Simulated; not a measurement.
# SiB2Ir2: a trial structure relaxed, part 3 of 3

Aim: relax SiB2Ir2 from this start, YAl2Si2 type (P-3m1, No. 164), and see where it ends.

DFT PBE, scalar-relativistic, plane waves, PAW.

## 4. Full relaxation

The input, input.yaml:

```yaml
crystal:
  lattice:
    - [2.9476672796, 0.0, 0.0]
    - [-1.4738336398, 2.552754746, 0.0]
    - [0.0, 0.0, 7.5387812243]
  atoms:
    - { symbol: Si, position: [0.0, 0.0, 0.0] }
    - { symbol: B, position: [0.3333333333, 0.6666666667, 0.5570931559] }
    - { symbol: B, position: [0.6666666667, 0.3333333333, 0.4429068441] }
    - { symbol: Ir, position: [0.3333333333, 0.6666666667, 0.2653009] }
    - { symbol: Ir, position: [0.6666666667, 0.3333333333, 0.7346991] }
basis:
  ecutwfc: 420
kpoints:
  mp_grid: { grid: [12, 12, 6] }
hamiltonian:
  xc: pbe
scf:
  occupations: { method: gaussian, width: 0.1 }
output:
  forces: true
  stress: true
  eigenvalues: true
relax:
  adjacent_minimum: "off"
  f_tol: 0.01
  max_steps: 80
  cell: { stress_tol: 0.05 }
```

Launch:

```console
dft run input.yaml --threads 1 --pin off --max-ram 2560MiB --backend cpu --events-out ev --progress --plain --runs-dir out
```

Log:

```text
Warning: RAYON_NUM_THREADS=1 ignored (pool sized by the plan → 1); use --threads N
Engine: dft, x86_64-unknown-linux-gnu
Pseudopotentials: kind: paw
Pseudopotential: Si, paw, valence charge 4, recommended cutoff 420 eV (normal), Si.paw
Pseudopotential: B, paw, valence charge 3, recommended cutoff 420 eV (normal), B.paw
Pseudopotential: Ir, paw, valence charge 17, recommended cutoff 420 eV (normal), Ir.paw
Functional definition: PBE
  parameter kappa = 0.804
  parameter beta = 0.06672455060314922
  exchange = pbe_x(kappa = kappa, mu = beta*pi^2/3)
  correlation = pbe_c(beta = beta)
Crystal: 5 atoms, lattice volume = 56.727 Å³
Basis set: ecut = 420 eV, 1081 PW (Γ), exchange–correlation on 40×40×108 points (8 copies of the dense FFT grid, shifted against one another)
Bands: 27, of which v1, the nominal top of the filled ones, is band 22 counted from 1 (21 counted from 0)
Symmetry: 12 space group operations
Space group: P-3m1 (ITA 164), of the structure as read, at distance tolerance 3.8e-5 Å
k-points: 100 of 864
Non-local potential: Si, projectors of the file, l = 0: 2, l = 1: 2, l = 2: 2
Non-local potential: B, projectors of the file, l = 0: 2, l = 1: 2, l = 2: 1
Non-local potential: Ir, projectors of the file, l = 0: 3, l = 1: 2, l = 2: 2, l = 3: 1
PAW form: soft (Blöchl's): semilocal exchange-correlation on the pseudo side does not see the compensation charge
PAW one-centre angular grid: Si, 110 points (default); XC on 64 Gauss nodes
PAW one-centre angular grid: B, 110 points (default); XC on 64 Gauss nodes
PAW one-centre angular grid: Ir, 590 points (default); XC on 64 Gauss nodes
Initial density: superposition of atomic densities (neutral atoms: chi_scale 0, normalization atom), corrected by the library's trained network
Initial wavefunctions: pseudopotential atomic-orbital guess
Functional: x = pbe(κ = 0.804, μ = 0.2195149727645171), c = pbe(β = 0.06672455060314922)
SCF iter   1: F=—  HF=-24819.429491 eV  |F-HF|=—  |Δ(HF+E_count)|=         —  Δρ=8.29e-3  dr2=1.28e-1  ethr=1.77e-3  ⟨swp⟩=5.3  Hψ=11097  notcnv=0
preconditioner: auto → Kerker (q_TF=auto, 2.615 Å⁻¹)  [metal: Δε(μ)=0.077 eV  Ē_g=8.209 eV  σ=0.100 eV  W_gap=0.40  n_scr=24 (ndim 8)  ℏωp=26.1 eV  f_vac=0.000  D(μ)=0.98/eV (n_scr^D=4)]
SCF iter   2: F=—  HF=-24819.421377 eV  |F-HF|=—  |Δ(HF+E_count)|=   8.11e-3  Δρ=4.84e-3  dr2=5.57e-2  ethr=2.91e-4  ⟨swp⟩=1.0  Hψ=3500  notcnv=0  defer=1
SCF iter   3: F=—  HF=-24819.414853 eV  |F-HF|=—  |Δ(HF+E_count)|=   6.52e-3  Δρ=8.96e-4  dr2=1.45e-3  ethr=1.27e-4  ⟨swp⟩=2.4  Hψ=3415  notcnv=0  defer=1
SCF iter   4: F=—  HF=-24819.414632 eV  |F-HF|=—  |Δ(HF+E_count)|=   2.22e-4  Δρ=2.49e-4  dr2=3.61e-5  ethr=3.29e-6  ⟨swp⟩=2.3  Hψ=3559  notcnv=0  defer=1
SCF iter   5: F=—  HF=-24819.414623 eV  |F-HF|=—  |Δ(HF+E_count)|=   8.77e-6  Δρ=8.24e-5  dr2=4.78e-6  ethr=8.20e-8  ⟨swp⟩=2.6  Hψ=4517  notcnv=0  defer=5
SCF iter   6: F=—  HF=-24819.414623 eV  |F-HF|=—  |Δ(HF+E_count)|=   4.93e-7  Δρ=1.84e-5  dr2=2.21e-7  ethr=1.09e-8  ⟨swp⟩=2.3  Hψ=3474  notcnv=0  defer=5
SCF iter   7: F=-24819.414623 eV  HF=-24819.414623 eV  |F-HF|=2.07e-9  |Δ(HF+E_count)|=   5.40e-8  Δρ=3.59e-6  dr2=9.44e-9  ethr=2.27e-10  ⟨swp⟩=7.3  Hψ=10626  notcnv=0
SCF 1 converged in 7 iterations: F = -24819.414623 eV  dr2 = 9.44e-9
relax step   1: F+E_penalty+E_count = -24819.41462331 eV  Δ(F+E_penalty+E_count) = +0.000e0 eV  max|allowed force component| = 4.087e-2 eV/Å  Δτ_max = 0.0000 Å  P = -0.054 GPa  Ω = 56.727 Å³  (7 SCF iters, dr2 threshold 1.00e-7 eV, accepted)
Crystal: 5 atoms, lattice volume = 56.718 Å³
Initial density: handed on by an earlier stage of this run
Initial wavefunctions: those handed on with the density
iter 1 solved again at ethr=3.49e-7 eV; its pass at ethr=3.10e-3 eV (dr2=1.54e-4 eV) is discarded
SCF iter   1: F=—  HF=-24819.415079 eV  |F-HF|=—  |Δ(HF+E_count)|=         —  Δρ=5.86e-4  dr2=1.46e-4  ethr=3.49e-7  ⟨swp⟩=3.0  Hψ=13985  notcnv=0
preconditioner: auto → Kerker (q_TF=auto, 2.615 Å⁻¹)  [metal: Δε(μ)=0.097 eV  Ē_g=8.190 eV  σ=0.100 eV  W_gap=0.49  n_scr=24 (ndim 8)  ℏωp=26.1 eV  f_vac=0.000  D(μ)=0.94/eV (n_scr^D=4)]
SCF iter   2: F=—  HF=-24819.415052 eV  |F-HF|=—  |Δ(HF+E_count)|=   2.72e-5  Δρ=3.18e-4  dr2=5.35e-5  ethr=3.31e-7  ⟨swp⟩=1.0  Hψ=2700  notcnv=0
SCF iter   3: F=—  HF=-24819.415044 eV  |F-HF|=—  |Δ(HF+E_count)|=   7.68e-6  Δρ=3.22e-5  dr2=1.66e-6  ethr=1.22e-7  ⟨swp⟩=2.4  Hψ=3925  notcnv=0
iter 4 did not close the SCF: its close was put off for the readings that it lacked (scf_convergence_deferred on its scf_iter line)
SCF iter   4: F=-24819.415044 eV  HF=-24819.415044 eV  |F-HF|=3.75e-8  |Δ(HF+E_count)|=   2.00e-7  Δρ=7.13e-6  dr2=4.97e-8  ethr=3.77e-9  ⟨swp⟩=2.1  Hψ=3721  notcnv=0
iter 5 did not close the SCF: its close was put off for the readings that it lacked (scf_convergence_deferred on its scf_iter line)
SCF iter   5: F=-24819.415044 eV  HF=-24819.415044 eV  |F-HF|=1.86e-9  |Δ(HF+E_count)|=   5.37e-9  Δρ=1.70e-6  dr2=3.22e-9  ethr=1.13e-10  ⟨swp⟩=1.7  Hψ=3378  notcnv=0
SCF iter   6: F=-24819.415044 eV  HF=-24819.415044 eV  |F-HF|=5.09e-11  |Δ(HF+E_count)|=  1.78e-10  Δρ=4.59e-7  dr2=1.87e-10  ethr=7.32e-12  ⟨swp⟩=1.0  Hψ=7030  notcnv=0
SCF 2 converged in 6 iterations: F = -24819.415044 eV  dr2 = 1.87e-10
relax step   2: F+E_penalty+E_count = -24819.41504384 eV  Δ(F+E_penalty+E_count) = -4.205e-4 eV  max|allowed force component| = 5.826e-3 eV/Å  Δτ_max = 0.0037 Å  P = +0.059 GPa  Ω = 56.718 Å³  energy of the carried Pulay correction = +7.193e-6 eV  (6 SCF iters, dr2 threshold 5.00e-7 eV, accepted)
Crystal: 5 atoms, lattice volume = 56.721 Å³
iter 1 solved again at ethr=2.35e-8 eV; its pass at ethr=3.10e-3 eV (dr2=1.04e-5 eV) is discarded
SCF iter   1: F=—  HF=-24819.415167 eV  |F-HF|=—  |Δ(HF+E_count)|=         —  Δρ=1.73e-4  dr2=9.40e-6  ethr=2.35e-8  ⟨swp⟩=3.0  Hψ=13953  notcnv=0
preconditioner: auto → Kerker (q_TF=auto, 2.615 Å⁻¹)  [metal: Δε(μ)=0.095 eV  Ē_g=8.188 eV  σ=0.100 eV  W_gap=0.48  n_scr=24 (ndim 8)  ℏωp=26.1 eV  f_vac=0.000  D(μ)=0.95/eV (n_scr^D=4)]
SCF iter   2: F=—  HF=-24819.415155 eV  |F-HF|=—  |Δ(HF+E_count)|=   1.20e-5  Δρ=9.33e-5  dr2=3.20e-6  ethr=2.14e-8  ⟨swp⟩=1.0  Hψ=2700  notcnv=0
iter 3 did not close the SCF: its close was put off for the readings that it lacked (scf_convergence_deferred on its scf_iter line)
SCF iter   3: F=-24819.415155 eV  HF=-24819.415155 eV  |F-HF|=6.51e-8  |Δ(HF+E_count)|=   5.37e-7  Δρ=9.58e-6  dr2=9.17e-8  ethr=7.28e-9  ⟨swp⟩=2.7  Hψ=4177  notcnv=0
iter 4 did not close the SCF: its close was put off for the readings that it lacked (scf_convergence_deferred on its scf_iter line)
SCF iter   4: F=-24819.415155 eV  HF=-24819.415155 eV  |F-HF|=2.08e-9  |Δ(HF+E_count)|=   9.34e-9  Δρ=1.59e-6  dr2=2.76e-9  ethr=2.08e-10  ⟨swp⟩=2.0  Hψ=3775  notcnv=0
iter 5 did not close the SCF: its close was put off for the readings that it lacked (scf_convergence_deferred on its scf_iter line)
SCF iter   5: F=-24819.415155 eV  HF=-24819.415155 eV  |F-HF|=9.46e-11  |Δ(HF+E_count)|=  2.91e-10  Δρ=3.74e-7  dr2=1.76e-10  ethr=6.28e-12  ⟨swp⟩=1.7  Hψ=3377  notcnv=0
SCF iter   6: F=-24819.415155 eV  HF=-24819.415155 eV  |F-HF|=1.46e-11  |Δ(HF+E_count)|=  7.28e-12  Δρ=9.96e-8  dr2=8.68e-12  ethr=1.00e-12  ⟨swp⟩=1.0  Hψ=5806  notcnv=0
SCF 3 converged in 6 iterations: F = -24819.415155 eV  dr2 = 8.68e-12
relax step   3: F+E_penalty+E_count = -24819.41515468 eV  Δ(F+E_penalty+E_count) = -1.108e-4 eV  max|allowed force component| = 5.268e-3 eV/Å  Δτ_max = 0.0010 Å  P = +0.009 GPa  Ω = 56.721 Å³  energy of the carried Pulay correction = +5.140e-6 eV  (6 SCF iters, dr2 threshold 5.00e-7 eV, accepted)
Initial wavefunctions: pseudopotential atomic-orbital guess (no wavefunctions were taken with the density)
iter 1 solved again at ethr=2.08e-7 eV; its pass at ethr=3.10e-3 eV (dr2=9.13e-5 eV) is discarded
SCF iter   1: F=—  HF=-24819.415157 eV  |F-HF|=—  |Δ(HF+E_count)|=         —  Δρ=8.05e-6  dr2=6.11e-9  ethr=2.08e-7  ⟨swp⟩=3.0  Hψ=17606  notcnv=0
eigensolver tolerance schedule: the retry pair's looser diagonalisation over-reported the residual by 14940.53 of it (diagonalisation noise at an unbounded share of the residual, at the tolerance the schedule requests for it); recorded, not acted on — ethr = c·dr2/N_el stays at c = 1.0e-1
SCF iter   2: F=—  HF=-24819.415145 eV  |F-HF|=—  |Δ(HF+E_count)|=   1.11e-5  Δρ=3.96e-6  dr2=1.16e-9  ethr=1.39e-11  ⟨swp⟩=3.0  Hψ=6119  notcnv=0
SCF iter   3: F=—  HF=-24819.415145 eV  |F-HF|=—  |Δ(HF+E_count)|=   2.44e-9  Δρ=9.30e-7  dr2=6.74e-11  ethr=2.65e-12  ⟨swp⟩=2.4  Hψ=4389  notcnv=0
iter 4 did not close the SCF: its close was put off for the readings that it lacked (scf_convergence_deferred on its scf_iter line)
SCF iter   4: F=-24819.415145 eV  HF=-24819.415145 eV  |F-HF|=2.18e-11  |Δ(HF+E_count)|=  1.86e-10  Δρ=8.71e-8  dr2=1.78e-12  ethr=1.00e-12  ⟨swp⟩=1.0  Hψ=2700  notcnv=0
iter 5 did not close the SCF: its close was put off for the readings that it lacked (scf_convergence_deferred on its scf_iter line)
SCF iter   5: F=-24819.415145 eV  HF=-24819.415145 eV  |F-HF|=3.64e-12  |Δ(HF+E_count)|=  7.28e-12  Δρ=1.14e-8  dr2=1.41e-13  ethr=1.00e-12  ⟨swp⟩=1.0  Hψ=2700  notcnv=0
iter 6 did not close the SCF: its close was put off for the readings that it lacked (scf_convergence_deferred on its scf_iter line)
SCF iter   6: F=-24819.415145 eV  HF=-24819.415145 eV  |F-HF|=0.00e0  |Δ(HF+E_count)|=  3.64e-12  Δρ=4.59e-9  dr2=4.12e-14  ethr=1.00e-12  ⟨swp⟩=1.0  Hψ=2700  notcnv=0
iter 7 did not close the SCF: its close was put off for the readings that it lacked (scf_convergence_deferred on its scf_iter line)
SCF iter   7: F=-24819.415145 eV  HF=-24819.415145 eV  |F-HF|=1.46e-11  |Δ(HF+E_count)|=    0.00e0  Δρ=1.86e-9  dr2=2.66e-15  ethr=1.00e-12  ⟨swp⟩=1.0  Hψ=2700  notcnv=0
SCF iter   8: F=-24819.415145 eV  HF=-24819.415145 eV  |F-HF|=7.28e-12  |Δ(HF+E_count)|=    0.00e0  Δρ=7.85e-10  dr2=4.71e-16  ethr=1.00e-12  ⟨swp⟩=1.0  Hψ=5800  notcnv=0
SCF 4 converged in 8 iterations: F = -24819.415145 eV  dr2 = 4.71e-16
relax step   4: F+E_penalty+E_count = -24819.41514540 eV  Δ(F+E_penalty+E_count) = +9.277e-6 eV  max|allowed force component| = 5.300e-3 eV/Å  Δτ_max = 0.0000 Å  P = +0.008 GPa  Ω = 56.721 Å³  stress off target by 3.98e-2 GPa  SCF on the basis re-selected at this cell (its energy is not comparable with the rows above)  (8 SCF iters)
basis re-selected at this cell: Δ(F+E_penalty+E_count) = +9.277e-6 eV, ΔP = -0.000 GPa vs the last step (what re-selecting the basis moved, of the pressure what is left beyond the Pulay correction that the steps carried, after the strain that the cell walked since its last selection, with what the two solves' SCF thresholds leave and, on support functions, any second-order correction that the steps lacked; it is no measure of the basis error at this ecutwfc). This SCF's stress stands 3.98e-2 GPa from its target on what of the cell is left free (relax.cell.stress_tol is 5.00e-2 GPa) and its largest allowed force component is 5.30e-3 eV/Å (relax.f_tol is 1.00e-2 eV/Å): within both
SCF converged after 8 iterations
Free energy (F): -24819.415145 eV
Harris-Foulkes:  -24819.415145 eV  (|F-HF|=7.28e-12)
Internal energy: -24819.410404 eV  (E = F + TS)
E sigma→0 (E₀):  -24819.412775 eV
Entropy (-TS):   -0.004742 eV (-0.948 meV/atom)
Fermi energy:    18.512982 eV
--- Per-component energies (eV) ---
  E_band       = -309.948289
  E_kinetic    = 1388.599833
  E_local      = -3454.470206  (includes V_loc(G=0)·N_el)
  E_nonlocal   = 191.231853
  E_hartree    = 1381.378906
  E_xc         = -657.648875
  E_vxc        = -726.359240  (∫ρ·V_xc dr)
  E_paw        = -19116.686236  (= ΣΔE_a)
  E_vpaw       = -471.708449  (= ΣTr[D̂ρ^β])
  E_aug_tail   = 0.000108  (compensation charges beyond the density's cutoff)
  E_ewald      = -4551.815787
  E_smearing   = -0.004742  (= −TS)
  E_closure    = 0.000000  (closes the sum)
  Σ components = -24819.415145   (vs F -24819.415145, Δ=0.00e0)
--- Forces (eV/Å), atoms counted from 1 ---
  atom   1  Si     0.00000000     0.00000000     0.00000000
  atom   2  B     -0.00000000    -0.00000000    -0.00359966
  atom   3  B      0.00000000     0.00000000     0.00359966
  atom   4  Ir     0.00000000     0.00000000    -0.00530039
  atom   5  Ir    -0.00000000    -0.00000000     0.00530039
  max |Σ_I F_I| component: 4.63e-18 eV/Å
--- Stress (GPa, compression-positive) ---
       -0.007178       0.000000      -0.000000
        0.000000      -0.007178      -0.000000
       -0.000000      -0.000000       0.039813
  P = ⅓ Tr σ = 0.0085 GPa (0.085 kbar)
--- Band table (eV; the first three rows and the last of 100) ---
  k-point 0: bands = ["-74.4852", "-74.4851", "-31.6415", "-31.6309", "-31.1903", "-31.1903", "-31.1895", "-31.1895", "4.0679", "6.8623", "8.1513", "11.0129", "13.7694", "13.7694", "13.8495", "14.2903", "14.2903", "15.1120", "15.5701", "15.5701", "16.1172", "16.1172", "21.1718", "21.1718", "22.0589", "23.5873", "24.4738"]
  k-point 1: bands = ["-74.4852", "-74.4851", "-31.6411", "-31.6314", "-31.1903", "-31.1903", "-31.1896", "-31.1896", "4.1222", "6.5264", "8.5715", "10.9097", "13.7591", "13.7591", "13.8933", "14.3017", "14.3017", "14.9713", "15.5884", "15.5884", "16.0997", "16.0997", "21.1310", "21.1310", "22.1324", "23.5554", "24.5894"]
  k-point 2: bands = ["-74.4852", "-74.4851", "-31.6401", "-31.6324", "-31.1903", "-31.1903", "-31.1896", "-31.1896", "4.2518", "6.0497", "9.3068", "10.5937", "13.7400", "13.7400", "14.0317", "14.3228", "14.3228", "14.6432", "15.6310", "15.6310", "16.0589", "16.0589", "21.0550", "21.0550", "22.2779", "23.4895", "24.8230"]
  k-point 99: bands = ["-74.4699", "-74.4699", "-31.5959", "-31.5959", "-31.3754", "-31.3754", "-31.3709", "-31.3696", "8.9170", "8.9170", "10.3140", "10.8494", "12.1352", "12.1352", "13.2304", "13.3718", "13.3718", "14.1527", "15.6061", "15.6061", "17.6180", "17.9456", "18.4524", "18.4524", "21.8409", "21.8409", "23.4877"]
--- Relaxed structure (3 steps of the walk, 3 accepted, 1 SCFs on fresh bases) ---
  F+E_penalty+E_count = -24819.41514540 eV   max|allowed force component| = 5.300e-3 eV/Å   (the final SCF, on the basis selected at the relaxed cell)
  cell:  # Å, volume = 56.7207 Å³
    - [2.950681123776538, 0.0, -4.258438710390646e-19]
    - [-1.475340561888269, 2.5553648116576975, 2.129219355195323e-19]
    - [-1.0891133479392952e-18, 1.2595753130288248e-33, 7.522577604085394]
  atoms:
    - { symbol: Si, position: [-4.718176809537893e-35, -2.640580657373287e-35, 2.897817305224548e-70] }
    - { symbol: B, position: [0.33333333333333337, 0.6666666666666667, 0.5571718550646387] }
    - { symbol: B, position: [0.6666666666666667, 0.33333333333333337, 0.44282814493536127] }
    - { symbol: Ir, position: [0.33333333333333337, 0.6666666666666667, 0.26494471658020374] }
    - { symbol: Ir, position: [0.6666666666666667, 0.33333333333333337, 0.7350552834197964] }
```

Run time: 33 s. Hardware: 1 thread of Intel Xeon Platinum 8259CL at 2.50GHz (Skylake/Cascade Lake), shared host; peak memory 0.49 GiB.

The steps of the relaxation:

| step | energy from step 1 (eV/cell) | largest force component (eV/Å) | pressure (GPa) | volume (Å³) |
| --- | --- | --- | --- | --- |
| 1 | 0.0000 | 0.0409 | -0.05 | 56.73 |
| 2 | -0.0004 | 0.0058 | 0.06 | 56.72 |
| 3 | -0.0005 | 0.0053 | 0.01 | 56.72 |
| 4 | -0.0005 | 0.0053 | 0.01 | 56.72 |

Step 1 is the start. Step 4 repeats the geometry before it on a plane-wave basis chosen anew for that cell, so its energy need not be comparable with the rows above.

|  | before | after | change |
| --- | --- | --- | --- |
| a (Å) | 2.948 | 2.951 | +0.1 % |
| b (Å) | 2.948 | 2.951 | +0.1 % |
| c (Å) | 7.539 | 7.523 | -0.2 % |
| volume (Å³/atom) | 11.35 | 11.34 | 0.0 % |
| shortest distance (Å) | 1.907 | 1.908 | +0.1 % |
| space group (0.01 Å) | P-3m1 | P-3m1 | same |

Forces and stress were held to the start's 12 operations: a distortion of lower symmetry was not tested.

## 5. Results

The summary covers parts 1 to 3. Changes of volume or cell count from the first structure of part 1.

Formation energies count from the elements, computed with the same settings in runs not shown here.

| quantity | value |
| --- | --- |
| cell | a = 2.951 Å, b = 2.951 Å, c = 7.523 Å, α = 90.00°, β = 90.00°, γ = 120.00° |
| space group | P-3m1 (No. 164) |
| volume | 11.34 Å³/atom |
| gap on the mesh | none (metal) |
| formation energy from the elements | -0.230 eV/atom |

What this shows: The space group stayed P-3m1, and from the first guess the volume went from 12.16 to 11.34 Å³/atom. With -0.23 eV/atom it lies under the elements, which doesn't yet make it stable against other compounds of them. Spin-orbit coupling is left out for Ir.
